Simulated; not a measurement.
# VCr2C2: the cost of one run

Program: an electronic-structure code. Level of theory: DFT PBE, scalar-relativistic, plane waves, PAW. These are calculated values, not measurements.

### Step 1. Starting point

Symmetry: P6/mmm, No. 191, hexagonal system. Conventional cell: a = 4.868 Å, b = 4.868 Å, c = 3.261 Å, α = 90.00°, β = 90.00°, γ = 120.00°. Around V (site symmetry 6/mmm) lie 6 Cr at 2.81 Å. Around Cr (site symmetry -6m2) lie 2 C at 1.63 Å. C (site symmetry -6m2) has 2 Cr at 1.63 Å as nearest neighbours.

Structure file:

```cif
data_structure
_symmetry_space_group_name_H-M 'P6/mmm'
_symmetry_Int_Tables_number 191
_cell_length_a 4.8684
_cell_length_b 4.8684
_cell_length_c 3.2612
_cell_angle_alpha 90.000
_cell_angle_beta 90.000
_cell_angle_gamma 120.000
_cell_volume 66.94
loop_
_atom_site_label
_atom_site_type_symbol
_atom_site_symmetry_multiplicity
_atom_site_Wyckoff_symbol
_atom_site_fract_x
_atom_site_fract_y
_atom_site_fract_z
_atom_site_occupancy
V1 V 1 a 0.00000 0.00000 0.00000 1
Cr1 Cr 2 c 0.33333 0.66667 0.00000 1
C1 C 2 d 0.33333 0.66667 0.50000 1
```

A structure generator made this guess: random cell by space group and Wyckoff sites (P6/mmm, No. 191). Lengths come from tabulated atomic sizes and are only a guess.

### Step 2. A first look at the guess

Input file input.yaml:

```yaml
crystal:
  lattice:
    - [4.86840654, 0.0, 0.0]
    - [-2.43420327, 4.21616374, 0.0]
    - [0.0, 0.0, 3.26119711]
  atoms:
    - { symbol: V, position: [0.0, 0.0, 0.0], spin: 2.0 }
    - { symbol: Cr, position: [0.33333333, 0.66666667, 0.0], spin: 3.0 }
    - { symbol: Cr, position: [0.66666667, 0.33333333, 0.0], spin: -3.0 }
    - { symbol: C, position: [0.33333333, 0.66666667, 0.5] }
    - { symbol: C, position: [0.66666667, 0.33333333, 0.5] }
basis:
  ecutwfc: 420
kpoints:
  mp_grid: { grid: [6, 6, 6] }
hamiltonian:
  xc: pbe
scf:
  occupations: { method: gaussian, width: 0.1 }
  lower_state_search: "off"
output:
  forces: true
  stress: true
  eigenvalues: true
  populations: true
magnetization:
  spin_polarized: true
```

The run is started by

```
$ dft run input.yaml --threads 1 --pin off --max-ram 2560MiB --backend cpu --events-out ev --progress --plain --runs-dir out
```

Q: Estimate wall time and peak memory on 1 thread of Intel Xeon Platinum 8259CL at 2.50GHz (Skylake/Cascade Lake), shared host.

About 34 s, with a peak of 0.46 GiB.
